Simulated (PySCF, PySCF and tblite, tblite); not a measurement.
# C7H12O: a path driven as ring inversion, and NMR exchange, part 3 of 3

PySCF and tblite. Atoms count from 0. Earlier steps stand in the parts before.

## Step 19: Single-point energy, minimum 3: B3LYP/pcSseg-1 in benzene

What the job is given:

```
{"job": {"kind": "sp", "xc": "B3LYP", "basis": "pcSseg-1", "solvent": "benzene", "pop": false}, "charge": 0, "multiplicity": 1}
C     -0.354090     1.623456    -0.499539
C      0.951316     1.440335    -0.370717
C      1.567130     0.450835     0.565295
C      1.657831    -0.929311    -0.117436
O      0.490010    -1.333805    -0.783331
C     -0.663274    -1.519893     0.013273
C     -1.745486    -0.463917    -0.237029
C     -1.412189     0.932295     0.308146
H     -0.718011     2.311216    -1.250869
H      1.635283     1.969706    -1.019212
H      0.969591     0.364942     1.474570
H      2.576231     0.754673     0.847178
H      2.416658    -0.900229    -0.903825
H      1.955262    -1.681676     0.631151
H     -1.074686    -2.499872    -0.263978
H     -0.400927    -1.553030     1.077201
H     -2.666295    -0.818197     0.232803
H     -1.913306    -0.398658    -1.313074
H     -1.101163     0.840452     1.352015
H     -2.323441     1.533750     0.286217
```

Standard output:

```text
coarse grid: 16128 points
cycle   1  E = -348.9494721113  dE =  9.675e-01  |g| = 6.792e-01  |ddm| = 3.935e+00
cycle   2  E = -348.8568455234  dE =  9.263e-02  |g| = 9.823e-01  |ddm| = 1.592e+00
cycle   3  E = -349.0448882958  dE = -1.880e-01  |g| = 1.131e-01  |ddm| = 1.086e+00
cycle   4  E = -349.0469821721  dE = -2.094e-03  |g| = 4.290e-02  |ddm| = 1.129e-01
cycle   5  E = -349.0473883519  dE = -4.062e-04  |g| = 9.958e-03  |ddm| = 4.243e-02
cycle   6  E = -349.0474066065  dE = -1.825e-05  |g| = 3.701e-03  |ddm| = 1.090e-02
cycle   7  E = -349.0474099150  dE = -3.309e-06  |g| = 7.647e-04  |ddm| = 3.257e-03
final grid: 154128 points
cycle   8  E = -349.1262767711  dE = -6.235e-05  |g| = 8.762e-03  |ddm| = 3.380e-02
cycle   9  E = -349.1262627646  dE =  1.401e-05  |g| = 1.207e-02  |ddm| = 1.534e-02
cycle  10  E = -349.1262943202  dE = -3.156e-05  |g| = 1.282e-03  |ddm| = 9.127e-03
cycle  11  E = -349.1262946278  dE = -3.076e-07  |g| = 3.437e-04  |ddm| = 1.348e-03
cycle  12  E = -349.1262946522  dE = -2.435e-08  |g| = 8.033e-05  |ddm| = 3.843e-04
cycle  13  E = -349.1262946531  dE = -9.857e-10  |g| = 4.941e-05  |ddm| = 9.701e-05
cycle  14  E = -349.1262946537  dE = -5.809e-10  |g| = 4.882e-06  |ddm| = 4.111e-05
converged SCF energy = -349.1262946537
```

It took 23 s on 1 thread of AMD EPYC 7R43, shared host; peak memory 0.71 GiB.

In short: HOMO -6.67 eV, LUMO 0.31 eV; dipole 1.42 D.

**Single-point energy, minimum 4: B3LYP/pcSseg-1 in benzene**

What the job is given:

```
{"job": {"kind": "sp", "xc": "B3LYP", "basis": "pcSseg-1", "solvent": "benzene", "pop": false}, "charge": 0, "multiplicity": 1}
C     -0.351662     1.673630    -0.458095
C      0.897260     1.541864    -0.035733
C      1.499790     0.397181     0.723552
C      1.617583    -0.851240    -0.175185
O      0.500338    -1.100369    -0.985695
C     -0.655338    -1.560117    -0.330990
C     -1.433916    -0.505114     0.468811
C     -1.571714     0.817917    -0.280804
H     -0.580430     2.565293    -1.032882
H      1.599929     2.316748    -0.313926
H      0.915719     0.163495     1.612725
H      2.504733     0.662457     1.056196
H      2.436862    -0.705349    -0.884830
H      1.843213    -1.731236     0.448651
H     -1.290091    -1.927428    -1.143453
H     -0.407373    -2.408571     0.327157
H     -0.985340    -0.338683     1.446163
H     -2.434203    -0.910844     0.642935
H     -2.321156     1.429774     0.234859
H     -1.968769     0.610427    -1.280192
```

Standard output:

```text
coarse grid: 16128 points
cycle   1  E = -348.9482890080  dE =  9.747e-01  |g| = 6.735e-01  |ddm| = 3.973e+00
cycle   2  E = -348.8557763126  dE =  9.251e-02  |g| = 9.771e-01  |ddm| = 1.609e+00
cycle   3  E = -349.0423031440  dE = -1.865e-01  |g| = 1.130e-01  |ddm| = 1.111e+00
cycle   4  E = -349.0443673166  dE = -2.064e-03  |g| = 4.335e-02  |ddm| = 1.143e-01
cycle   5  E = -349.0447795290  dE = -4.122e-04  |g| = 1.001e-02  |ddm| = 4.366e-02
cycle   6  E = -349.0447977835  dE = -1.825e-05  |g| = 3.681e-03  |ddm| = 1.091e-02
cycle   7  E = -349.0448010845  dE = -3.301e-06  |g| = 7.383e-04  |ddm| = 3.248e-03
final grid: 154128 points
cycle   8  E = -349.1237237393  dE = -5.963e-05  |g| = 8.337e-03  |ddm| = 3.500e-02
cycle   9  E = -349.1237112142  dE =  1.253e-05  |g| = 1.145e-02  |ddm| = 1.497e-02
cycle  10  E = -349.1237397312  dE = -2.852e-05  |g| = 1.152e-03  |ddm| = 8.707e-03
cycle  11  E = -349.1237399691  dE = -2.379e-07  |g| = 3.246e-04  |ddm| = 1.279e-03
cycle  12  E = -349.1237399901  dE = -2.105e-08  |g| = 6.272e-05  |ddm| = 3.653e-04
cycle  13  E = -349.1237399908  dE = -6.781e-10  |g| = 2.904e-05  |ddm| = 7.694e-05
converged SCF energy = -349.1237399908
```

Run time: 21 s. Hardware: 1 thread of AMD EPYC 7R43, shared host; peak memory 0.72 GiB.

Key values: HOMO -6.61 eV, LUMO 0.41 eV; dipole 1.47 D.

## Step 20: The path in numbers

What the job is given:

```
{"job": {"smiles": "C1=CCCOCCC1", "charge": 0, "mult": 1, "motion": "ring", "what": "8-membered ring", "atoms": [0, 1, 2, 3, 4, 5, 6, 7], "ring": [0, 1, 2, 3, 4, 5, 6, 7], "study": "path", "level": {"kind": "nmr", "xc": "B3LYP", "basis": "pcSseg-1", "solvent": "benzene"}, "fields": [60, 100, 500], "first": 1, "seed": 11, "kind": "path"}, "charge": 0, "multiplicity": 1}
C     -0.431814     1.417711    -0.706143
C      0.886619     1.320756    -0.609409
C      1.614186     0.681181     0.535085
C      1.607474    -0.859871     0.470752
O      0.371179    -1.465048     0.753147
C     -0.576407    -1.491409    -0.295741
C     -1.785716    -0.582375    -0.047326
C     -1.387518     0.859448     0.299057
H     -0.873514     1.878265    -1.579915
H      1.509296     1.707235    -1.405466
H      1.167769     0.977711     1.486203
H      2.656500     1.003786     0.532686
H      1.977031    -1.183887    -0.513559
H      2.285345    -1.244338     1.239375
H     -0.097234    -1.221563    -1.243888
H     -0.932841    -2.527126    -0.375757
H     -2.373363    -0.987787     0.777515
H     -2.402215    -0.597620    -0.948785
H     -0.929431     0.853628     1.288832
H     -2.290494     1.471982     0.340301
```

Standard output:

```text
stationary points (kcal/mol above the start)
  n  kind          group   xTB      DFT    lowest mode
  0  minimum      C1       0.00     0.00     128.8
  1  saddle       C1       9.62     9.84    -171.7
  2  intermediate C1       4.06     4.38      81.7
  3  saddle       C1       9.20    12.29    -124.4
  4  intermediate C1       4.29     3.89      36.8
  5  intermediate C1       0.17     0.85     147.3
  6  saddle       C1      10.50    14.49    -205.6
  7  intermediate C1       2.51     2.45      53.8
  8  minimum      C1       2.51     2.47      53.8

GFN2-xTB energies: T/K, barrier G, reaction G (kcal/mol), k forward, k back (1/s)
 150.00    10.39     2.42    0.00216        7.3
 200.00    10.43     2.42       14.8   6.45e+03
 250.00    10.50     2.42   2.83e+03   3.68e+05
 298.15    10.59     2.43   8.24e+04   4.95e+06
 350.00    10.72     2.44   1.08e+06   3.62e+07
 400.00    10.85     2.46   6.81e+06    1.5e+08
 500.00    11.17     2.51   8.76e+07    1.1e+09

B3LYP/pcSseg-1 + D3(BJ), IEF-PCM benzene energies: T/K, barrier G, reaction G (kcal/mol), k forward, k back (1/s)
 150.00    14.38     2.38   3.46e-09   1.03e-05
 200.00    14.42     2.38   0.000717      0.285
 250.00    14.50     2.38        1.1        132
 298.15    14.59     2.39        123   6.95e+03
 350.00    14.71     2.40   4.59e+03   1.45e+05
 400.00    14.84     2.42    6.1e+04   1.28e+06
 500.00    15.16     2.47   2.22e+06   2.68e+07
```

Barriers by level (kcal/mol; entropies in cal/(mol K)). Zero-point and thermal terms come from xTB in every row. ΔG‡ leaves symmetry out; the rate counts one path and all 3 saddles; effective ΔG‡, where given, is the barrier that would give that rate by Eyring's equation alone:

| level | ΔE‡ | with zero-point | ΔH‡ | ΔS‡ | ΔG‡ (298 K) | ΔE of reaction | k at 298 K (1/s) | effective ΔG‡ |
| --- | --- | --- | --- | --- | --- | --- | --- | --- |
| GFN2-xTB | 10.50 | 10.43 | 10.15 | -1.5 | 10.59 | 2.51 | 8.2e+04 | 10.75 |
| B3LYP/pcSseg-1 + D3(BJ), IEF-PCM benzene | 14.49 | 14.42 | 14.14 | -1.5 | 14.59 | 2.47 | 1.2e+02 | 14.60 |

Sites that the driver pairs across this motion, and where their lines would merge (no couplings; faster rotations or exchange between molecules can average them sooner):

| nucleus | sites: shielding (ppm) | proton frequency (MHz) | spread (Hz) | coalescence (K) | lines at 298 K |
| --- | --- | --- | --- | --- | --- |
| 13C | C1: 42.6; C1 (end): 53.6 | 500 | 1391 | not given | – |
| 13C | C7: 154.5; C7 (end): 145.2 | 500 | 1170 | not given | – |
| 1H | H17: 30.57; H17 (end): 29.41 | 500 | 576 | not given | – |
| 1H | H11: 29.91; H11 (end): 28.84 | 500 | 536 | not given | – |
| 13C | C3: 103.9; C3 (end): 108.0 | 500 | 522 | not given | – |
| 13C | C0: 42.0; C0 (end): 38.3 | 500 | 474 | not given | – |
| 17O | O4: 284.7; O4 (end): 291.6 | 500 | 467 | not given | – |
| 13C | C5: 107.1; C5 (end): 103.9 | 500 | 406 | not given | – |

A dash: the driver gave no coalescence for this row (it judged the minor form too scarce).

Rows that set an atom against itself at the end compare its shielding in the two forms.

Lines of quadrupolar nuclei are broad, so their coalescence could hardly be seen.

## Step 21: Summary of results

What follows sums up all 3 parts.

| quantity | value |
| --- | --- |
| barrier (B3LYP/pcSseg-1 + D3(BJ), IEF-PCM benzene) | ΔE‡ 14.5, ΔG‡(298 K) 14.6 kcal/mol |
| barrier (GFN2-xTB) | ΔE‡ 10.5 kcal/mol |
| rate at 298 K | 1.2e+02 s⁻¹ |
| end of the path | 2.5 kcal/mol from the start |

In words: A saddle search ended well below the top of its band, so the motion through it may differ from the one first driven. DFT puts the top 14.5 kcal/mol above the start (xTB: 10.5); the rate from the DFT barrier is 1.2e+02 s⁻¹ at 298 K. An error of 1.4 kcal/mol changes that rate tenfold. It was not proven that each saddle links the two ends. Low legs of the path were not refined.
